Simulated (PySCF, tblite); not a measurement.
# C3H10O2SeSi2: geometry, infrared bands and NMR shifts

Aim: predict the infrared bands and NMR shifts of C3H10O2SeSi2 (`C=C[C@@H](O[SiH2]O)[Se][SiH3]`).

The runs use tblite 0.8.0 and PySCF 2.14.0, with density-fitted response routines of our own; the level of theory stands in each step. All values are computed, except where a source is named. Atoms count from 0, in the outputs and in this text.

### 1 The starting structure

18 atoms, charge 0, multiplicity 1; geometry from: force field or distance geometry start.

Bonds of the start (Å): C0–C1 1.32, C1–C2 1.52, C2–O3 1.39, O3–Si4 1.74, Si4–O5 1.70, C2–Se6 1.93, Se6–Si7 2.26, C0–H8 1.08, C0–H9 1.09, C1–H10 1.08, C2–H11 1.12, Si4–H12 1.48, Si4–H13 1.46, O5–H14 0.98, Si7–H15 1.46, Si7–H16 1.46, Si7–H17 1.47.

### 2 Optimising the geometry with GFN2-xTB

Job settings and geometry (Å):

```
{"job": {"kind": "relax", "xc": "GFN2-xTB", "basis": "xTB"}, "charge": 0, "multiplicity": 1}
C     -0.864600     2.956000    -0.355900
C     -1.346400     1.836200     0.152200
C     -0.462400     0.623200     0.398300
O     -0.533100    -0.181400    -0.729700
Si    -1.122400    -1.764600    -0.296400
O     -0.240200    -3.019600    -1.032800
Se     1.367200     1.213800     0.609000
Si     2.700400    -0.613500     0.590100
H      0.176500     3.057500    -0.634300
H     -1.506600     3.826400    -0.518100
H     -2.393100     1.775700     0.424400
H     -0.811200     0.120300     1.335600
H     -2.502600    -1.795400    -0.833000
H     -1.072600    -1.962000     1.151100
H     -0.267600    -2.926600    -2.012400
H      3.762400    -0.460100    -0.394500
H      1.882200    -1.763700     0.204600
H      3.225300    -0.915900     1.930300
```

Command:

```sh
$ OMP_NUM_THREADS=1 python probes_run.py task.json out
```

One launch serves the whole session: the jobs run in the order shown.

What it wrote:

```text
step      E/eV     max force
  0    -717.25468    3.134
  1    -717.54388    2.065
  2    -717.69945    1.470
  3    -717.73748    0.714
  4    -717.77872    0.490
  5    -717.79981    0.526
  6    -717.84566    0.561
  7    -717.86403    0.346
  8    -717.87394    0.275
  9    -717.88173    0.304
 10    -717.89025    0.323
 11    -717.90031    0.256
 12    -717.91034    0.260
 13    -717.91881    0.220
 14    -717.92571    0.217
 15    -717.93247    0.231
 16    -717.93866    0.179
 17    -717.94393    0.170
 18    -717.94844    0.169
 19    -717.95283    0.153
 20    -717.95755    0.172
 21    -717.96205    0.179
 22    -717.96557    0.168
 23    -717.96837    0.148
 24    -717.97137    0.150
 25    -717.97532    0.179
 26    -717.98021    0.221
 27    -717.98566    0.208
 28    -717.99138    0.207
 29    -717.99734    0.269
 30    -718.00273    0.254
 31    -718.00637    0.145
 32    -718.00872    0.156
 33    -718.01073    0.141
 34    -718.01258    0.193
 35    -718.01471    0.207
 36    -718.01695    0.116
 37    -718.01986    0.108
 38    -718.02152    0.146
 39    -718.02431    0.153
 40    -718.02649    0.120
 41    -718.02887    0.126
 42    -718.03129    0.128
 43    -718.03380    0.143
 44    -718.03612    0.125
 45    -718.03840    0.207
 46    -718.04055    0.179
 47    -718.04219    0.134
 48    -718.04343    0.097
 49    -718.04478    0.077
 50    -718.04598    0.080
 51    -718.04721    0.077
 52    -718.04830    0.062
 53    -718.04818    0.386
 54    -718.04994    0.074
 55    -718.05053    0.045
 56    -718.05114    0.040
 57    -718.05168    0.064
 58    -718.05225    0.068
 59    -718.05304    0.074
 60    -718.05372    0.063
 61    -718.05418    0.043
 62    -718.05452    0.037
 63    -718.05485    0.042
 64    -718.05530    0.064
 65    -718.05596    0.080
 66    -718.05674    0.074
 67    -718.05746    0.060
 68    -718.05810    0.066
 69    -718.05880    0.065
 70    -718.05965    0.085
 71    -718.06048    0.098
 72    -718.06114    0.057
 73    -718.06172    0.051
 74    -718.06228    0.060
 75    -718.06286    0.075
 76    -718.06378    0.084
 77    -718.06476    0.079
 78    -718.06584    0.067
 79    -718.06685    0.072
 80    -718.06777    0.079
 81    -718.06883    0.075
 82    -718.07015    0.067
 83    -718.07148    0.081
 84    -718.07208    0.121
 85    -718.07291    0.080
 86    -718.07357    0.089
 87    -718.07422    0.058
 88    -718.07530    0.053
 89    -718.07591    0.080
 90    -718.07653    0.096
 91    -718.07704    0.091
 92    -718.07764    0.065
 93    -718.07824    0.048
 94    -718.07889    0.059
 95    -718.07917    0.110
 96    -718.07949    0.119
 97    -718.07974    0.055
 98    -718.07995    0.026
 99    -718.08013    0.028
100    -718.08034    0.035
101    -718.08060    0.035
102    -718.08088    0.035
103    -718.08114    0.031
104    -718.08136    0.031
105    -718.08156    0.033
106    -718.08172    0.039
107    -718.08189    0.049
108    -718.08211    0.052
109    -718.08244    0.046
110    -718.08289    0.055
111    -718.08332    0.055
112    -718.08362    0.060
113    -718.08358    0.117
114    -718.08402    0.034
115    -718.08419    0.033
116    -718.08444    0.042
117    -718.08454    0.029
118    -718.08468    0.033
119    -718.08484    0.043
120    -718.08503    0.028
121    -718.08518    0.029
122    -718.08535    0.026
123    -718.08552    0.033
124    -718.08569    0.036
125    -718.08591    0.038
126    -718.08623    0.052
127    -718.08662    0.057
128    -718.08710    0.060
129    -718.08762    0.068
130    -718.08825    0.111
131    -718.08865    0.098
132    -718.08978    0.068
133    -718.09115    0.072
134    -718.09217    0.082
135    -718.09285    0.061
136    -718.09341    0.057
137    -718.09353    0.128
138    -718.09459    0.057
139    -718.09508    0.052
140    -718.09607    0.108
141    -718.09683    0.078
142    -718.09739    0.084
143    -718.09988    0.136
144    -718.10084    0.093
145    -718.10168    0.099
146    -718.10221    0.076
147    -718.10271    0.053
148    -718.10339    0.034
149    -718.10355    0.036
150    -718.10401    0.037
151    -718.10431    0.029
152    -718.10455    0.026
153    -718.10468    0.022
154    -718.10479    0.025
155    -718.10489    0.024
156    -718.10500    0.023
157    -718.10510    0.018
158    -718.10520    0.019
159    -718.10529    0.020
160    -718.10538    0.020
161    -718.10547    0.026
162    -718.10556    0.026
163    -718.10565    0.024
164    -718.10574    0.019
165    -718.10584    0.023
166    -718.10596    0.030
167    -718.10611    0.030
168    -718.10628    0.025
169    -718.10643    0.019
170    -718.10654    0.021
171    -718.10663    0.024
172    -718.10673    0.026
173    -718.10684    0.025
174    -718.10694    0.025
175    -718.10702    0.023
176    -718.10711    0.023
177    -718.10720    0.025
178    -718.10728    0.025
179    -718.10733    0.018
180    -718.10736    0.014
181    -718.10739    0.012
182    -718.10742    0.008
```

The steps of the relaxation: (not every step is listed)

```tsv
step	energy from step 0 (eV)	largest force (eV/Å)
0	0.0000	3.1338
1	-0.2892	2.0648
2	-0.4448	1.4700
3	-0.4828	0.7138
4	-0.5240	0.4904
5	-0.5451	0.5264
6	-0.5910	0.5607
7	-0.6093	0.3459
8	-0.6193	0.2751
24	-0.7167	0.1503
40	-0.7718	0.1201
56	-0.7965	0.0399
72	-0.8065	0.0570
88	-0.8206	0.0527
104	-0.8267	0.0315
120	-0.8303	0.0275
136	-0.8387	0.0571
152	-0.8499	0.0265
168	-0.8516	0.0253
177	-0.8525	0.0251
178	-0.8526	0.0247
179	-0.8527	0.0179
180	-0.8527	0.0139
181	-0.8527	0.0117
182	-0.8527	0.0083
```

Close pairs (by a distance rule), those that changed most:

```tsv
bond	before (Å)	after (Å)	change (Å)
O3–Si4	1.744	1.630	-0.114
Si4–O5	1.702	1.613	-0.089
C2–Se6	1.934	1.992	+0.058
O5–H14	0.984	0.954	-0.030
C1–C2	1.521	1.495	-0.026
Si4–H12	1.481	1.463	-0.018
C0–H9	1.094	1.076	-0.017
C2–H11	1.119	1.103	-0.017
```

The end geometry stands in the next job.

### 3 Vibrational analysis with GFN2-xTB

Job settings and geometry (Å):

```
{"job": {"kind": "ir", "xc": "GFN2-xTB", "basis": "xTB"}, "charge": 0, "multiplicity": 1}
C     -0.995136     2.929449    -0.412567
C     -1.196327     1.676682    -0.059028
C     -0.154314     0.694447     0.371454
O     -0.244930    -0.496164    -0.323652
Si    -1.241339    -1.759838    -0.064333
O     -0.788373    -2.865995    -1.147124
Se     1.714086     1.344809     0.136797
Si     2.665721    -0.690983     0.501758
H     -0.005143     3.358366    -0.430509
H     -1.808912     3.573399    -0.698179
H     -2.189092     1.243403    -0.060886
H     -0.258736     0.509881     1.453650
H     -2.631527    -1.345178    -0.255825
H     -0.997063    -2.366241     1.237251
H     -0.476469    -2.608036    -2.011296
H      4.067529    -0.375369     0.745853
H      2.503137    -1.539026    -0.673457
H      2.028129    -1.277289     1.678435
```

What it wrote:

```text
mode    cm-1     km/mol
  1      12.4      1.86
  2      21.0      0.70
  3      37.1      1.48
  4      71.1      1.54
  5      94.6      0.72
  6     115.0      3.76
  7     128.3     20.88
  8     163.5     64.79
  9     181.5     23.43
 10     230.3      6.99
 11     280.8     32.57
 12     361.0     14.61
 13     375.6     30.27
 14     430.0      0.59
 15     506.8     32.08
 16     526.2     32.50
 17     566.9     77.11
 18     589.9     13.46
 19     611.8     73.11
 20     690.5     10.76
 21     746.2    327.06
 22     752.0    289.79
 23     756.1     47.47
 24     771.4    136.74
 25     791.9    243.86
 26     814.8    201.43
 27     832.7    447.36
 28     899.9     18.50
 29     936.6    107.01
 30     943.9    173.70
 31     997.1     21.55
 32    1064.8     22.51
 33    1116.9    357.59
 34    1196.8     39.89
 35    1266.1      6.89
 36    1284.1     16.44
 37    1391.8      9.28
 38    1716.3      8.85
 39    2237.5    337.02
 40    2274.8    195.94
 41    2301.9    198.13
 42    2311.6    207.03
 43    2313.4    238.52
 44    2804.6     48.60
 45    3044.1     30.66
 46    3083.2     16.53
 47    3127.3     42.97
 48    3659.3     26.17
```

Which atoms move in the most intense modes:

```tsv
cm⁻¹	km/mol	atoms
746	327.1	H15 44 %, H17 40 %
752	289.8	H17 33 %, H15 30 %, H16 27 %
792	243.9	O3 20 %, H12 18 %, H13 15 %, H14 14 %
833	447.4	H14 39 %, Si4 18 %, O3 13 %, C2 10 %
1117	357.6	O3 44 %, C2 33 %, H11 16 %
2238	337.0	H12 89 %
2312	207.0	H13 74 %, H15 15 %
2313	238.5	H15 81 %, H13 14 %
```

### 4 Nuclear shieldings: PBE0/pcSseg-1

Settings changed since step 3:

```diff
@@ -1,2 +1,2 @@
-{"job": {"kind": "ir", "xc": "GFN2-xTB", "basis": "xTB"}, "charge": 0, "multiplicity": 1}
+{"job": {"kind": "nmr", "xc": "PBE0", "basis": "pcSseg-1"}, "charge": 0, "multiplicity": 1}
 C     -0.995136     2.929449    -0.412567
```

With the program's defaults for keys left out, this is: GIAO PBE0/pcSseg-1 NMR shielding, non-relativistic, gas phase.

What it wrote:

```text
coarse grid: 70776 points
cycle   1  E = -3250.0620354389  dE = -2.870e-02  |g| = 1.138e+00  |ddm| = 4.045e+00
cycle   2  E = -3249.8743982773  dE =  1.876e-01  |g| = 1.428e+00  |ddm| = 1.796e+00
cycle   3  E = -3250.2232161076  dE = -3.488e-01  |g| = 2.195e-01  |ddm| = 1.310e+00
cycle   4  E = -3250.2307627788  dE = -7.547e-03  |g| = 5.096e-02  |ddm| = 1.837e-01
cycle   5  E = -3250.2311990618  dE = -4.363e-04  |g| = 1.994e-02  |ddm| = 5.719e-02
cycle   6  E = -3250.2312788769  dE = -7.982e-05  |g| = 4.666e-03  |ddm| = 1.698e-02
cycle   7  E = -3250.2312827101  dE = -3.833e-06  |g| = 1.541e-03  |ddm| = 4.732e-03
final grid: 146688 points
cycle   8  E = -3250.2312309553  dE =  5.536e-07  |g| = 2.255e-03  |ddm| = 4.027e-03
cycle   9  E = -3250.2312287536  dE =  2.202e-06  |g| = 3.704e-03  |ddm| = 5.035e-03
cycle  10  E = -3250.2312321675  dE = -3.414e-06  |g| = 3.726e-04  |ddm| = 3.269e-03
cycle  11  E = -3250.2312322029  dE = -3.536e-08  |g| = 4.149e-05  |ddm| = 3.725e-04
cycle  12  E = -3250.2312322031  dE = -2.728e-10  |g| = 1.129e-05  |ddm| = 3.974e-05
converged SCF energy = -3250.2312322031

GIAO shielding tensors (ppm)
atom      isotropic    diamagn.    paramagn.     s11        s22        s33       span
  0 C       62.224     253.992    -191.768    -46.629     68.178    165.123    211.752
  1 C       41.264     257.086    -215.822    -71.231     50.094    144.929    216.160
  2 C      103.027     244.096    -141.068     67.214    116.443    125.425     58.211
  3 O      252.118     403.078    -150.960    214.402    247.485    294.466     80.064
  4 Si     384.489     881.275    -496.787    358.355    383.077    412.034     53.679
  5 O      303.260     388.127     -84.866    259.224    304.264    346.293     87.068
  6 Se    1819.368    3002.817   -1183.450   1234.553   1620.134   2603.416   1368.863
  7 Si     412.020     879.747    -467.727    367.845    414.127    454.087     86.242
  8 H       25.817      32.204      -6.387     22.196     23.102     32.153      9.957
  9 H       26.100      28.134      -2.035     23.888     24.794     29.616      5.728
 10 H       25.113      32.015      -6.901     22.320     24.482     28.538      6.218
 11 H       25.555      32.510      -6.955     20.786     25.311     30.567      9.781
 12 H       26.545      30.522      -3.977     22.109     25.366     32.160     10.051
 13 H       26.927      30.733      -3.806     23.656     25.328     31.796      8.139
 14 H       29.878      33.124      -3.246     21.518     26.273     41.841     20.323
 15 H       27.096      28.504      -1.409     22.964     24.593     33.730     10.766
 16 H       27.100      30.285      -3.185     22.945     25.434     32.922      9.977
 17 H       27.023      30.035      -3.013     23.643     24.730     32.696      9.053
```

It took 1.9 min on 1 thread of Arm Neoverse N1, shared host; peak memory 0.99 GiB.

The references, computed at this level on geometries of the same kind, shield at (ppm): 1H TMS 31.72, 13C TMS 186.9, 29Si TMS 349.2, 17O H2O 336.1, 77Se Me2Se 1758. Their shielding less the atom's gives the shift. The references are single molecules in the gas phase, so shifts against H2O, NH3, PH3, H3PO4 or CFCl3 are not on the usual liquid scales and can be off by tens of ppm. Atoms listed in one row are averaged.

```tsv
atoms	environment	σ (ppm)	δ (ppm)
C1	alkene CH	41.3	145.7
C0	terminal =CH2 carbon	62.2	124.7
C2	allylic sp3 CH bonded to O and Se	103.0	83.9
H10	hydrogen on an alkene CH	25.11	6.60
H11	hydrogen on an allylic sp3 CH bonded to O and Se	25.55	6.16
H8	hydrogen on a terminal =CH2 carbon	25.82	5.90
H9	hydrogen on a terminal =CH2 carbon	26.10	5.62
H12	hydrogen on a silicon bonded to 2 O	26.55	5.17
H13	hydrogen on a silicon bonded to 2 O	26.93	4.79
H15, H16, H17	hydrogen on a silicon bonded to Se	27.07	4.64
H14	hydrogen on an oxygen bonded to Si	29.88	1.84
O3	oxygen bonded to C, Si	252.1	84.0
O5	oxygen bonded to Si, H	303.3	32.8
Si4	silicon bonded to 2 O, 2 H	384.5	-35.3
Si7	silicon bonded to Se, 3 H	412.0	-62.9
Se6	selenium bonded to C, Si	1819	-61
```

The run also stored atomic charges by several schemes (e):

```tsv
atoms	Mulliken	IAO	Hirshfeld	ESP fit
C0	-0.13	-0.30	-0.09	-0.47
C1	-0.18	-0.15	-0.06	0.11
C2	0.02	0.00	0.04	-0.30
O3	-0.62	-0.64	-0.21	-0.27
Si4	0.98	1.22	0.45	0.82
O5	-0.55	-0.79	-0.31	-0.70
Se6	-0.34	-0.13	-0.06	-0.22
Si7	0.53	0.49	0.26	0.31
```

Mayer bond orders: C0–C1 2.01, C1–C2 0.98, C2–O3 0.87, O3–Si4 0.90, Si4–O5 1.08, C2–Se6 1.00, Se6–Si7 0.92.

Orbitals, density, ELF and potential are computed afterwards from the orbital file.

Frontier orbitals at PBE0/pcSseg-1, with the share of their density that lies nearest to each atom:

```tsv
orbital	energy (eV)	lies on
HOMO	-6.56	Se6 81 %
LUMO	-0.30	C0, C1 about 22 % each; Se6 12 %; H8, H9, H10 about 7 % each
```

ELF in a plane through or near 7 of the atoms.

Ten even steps from '0' (0.00) to '9' (1.00):
```
0000000000000000000000000000
0000000000000000000000000000
0000000587200000000000000000
0000005999700123210000000000
0000017999810467640000000000
0000002897446325850041000000
0000001314358353632997100000
0000002641148223506996100000
0000002788310266314317883000
0000000343015444768529997000
0000000000168372555638995000
0000000000037581168401430000
0000000466610430059710000000
0000000678830252003200000000
0000000578763899500000000000
0000000245410799810000000000
0000000001000486200000000000
0000000000000000000000000000
0000000000000000000000000000
0000000000000000000000000000
```
The map spans 13.3 Å across and 11.9 Å up, centred on the molecule. Atoms in the plane (x, y in Å): C0 (3.0, 0.6), O3 (-0.3, -0.5), Se6 (0.3, 2.2), Si7 (-2.0, 2.0), H8 (2.9, 1.7), H9 (4.0, 0.2), H15 (-2.5, 3.3).

On the surface of density 0.002 e/bohr³ the electrostatic potential runs from -1.16 V near O5 to 1.97 V near H14.

### 5 What came out

| quantity | value |
| --- | --- |
| strongest single infrared mode (GFN2-xTB) | 833 cm⁻¹, 447 km/mol |
| zero-point energy (GFN2-xTB) | 73.5 kcal/mol |
| 13C shifts against TMS (PBE0/pcSseg-1) | 145.7, 124.7, 83.9 ppm |
| 1H shifts against TMS (PBE0/pcSseg-1, means over atoms taken as alike) | 6.60, 6.16, 5.90, 5.62, 5.17, 4.79, 4.64, 1.84 ppm |
| 17O shifts against H2O (PBE0/pcSseg-1) | 84.0, 32.8 ppm |
| 29Si shifts against TMS (PBE0/pcSseg-1) | -35.3, -62.9 ppm |
| 77Se shifts against Me2Se (PBE0/pcSseg-1) | -61 ppm |
| surface potential, least and greatest | -1.16 V and 1.97 V |

**Reading.** Relaxing lowered the energy by 0.853 eV in 182 steps; the close pair that moved most is O3–Si4, from 1.744 to 1.630 Å. No mode is imaginary among the 48: a minimum at this level. The strongest single mode, at 833 cm⁻¹, is spread over several atoms, H14, Si4, O3, C2 among them. GFN2-xTB is a fitted tight-binding method: band positions and strengths are rough. Its intensities can rank the bands wrongly. C1 (alkene CH) lies farthest downfield among carbon, at 145.7 ppm; the olefinic region. The most deshielded hydrogen is H10 (hydrogen on an alkene CH), at 6.60 ppm: olefinic region. At PBE0/pcSseg-1: Shielding is most anisotropic at Se6 (span 1369 ppm, paramagnetic term -1183 ppm). Spin-orbit coupling is left out, which matters for shieldings and couplings at and beside the heavy atoms.
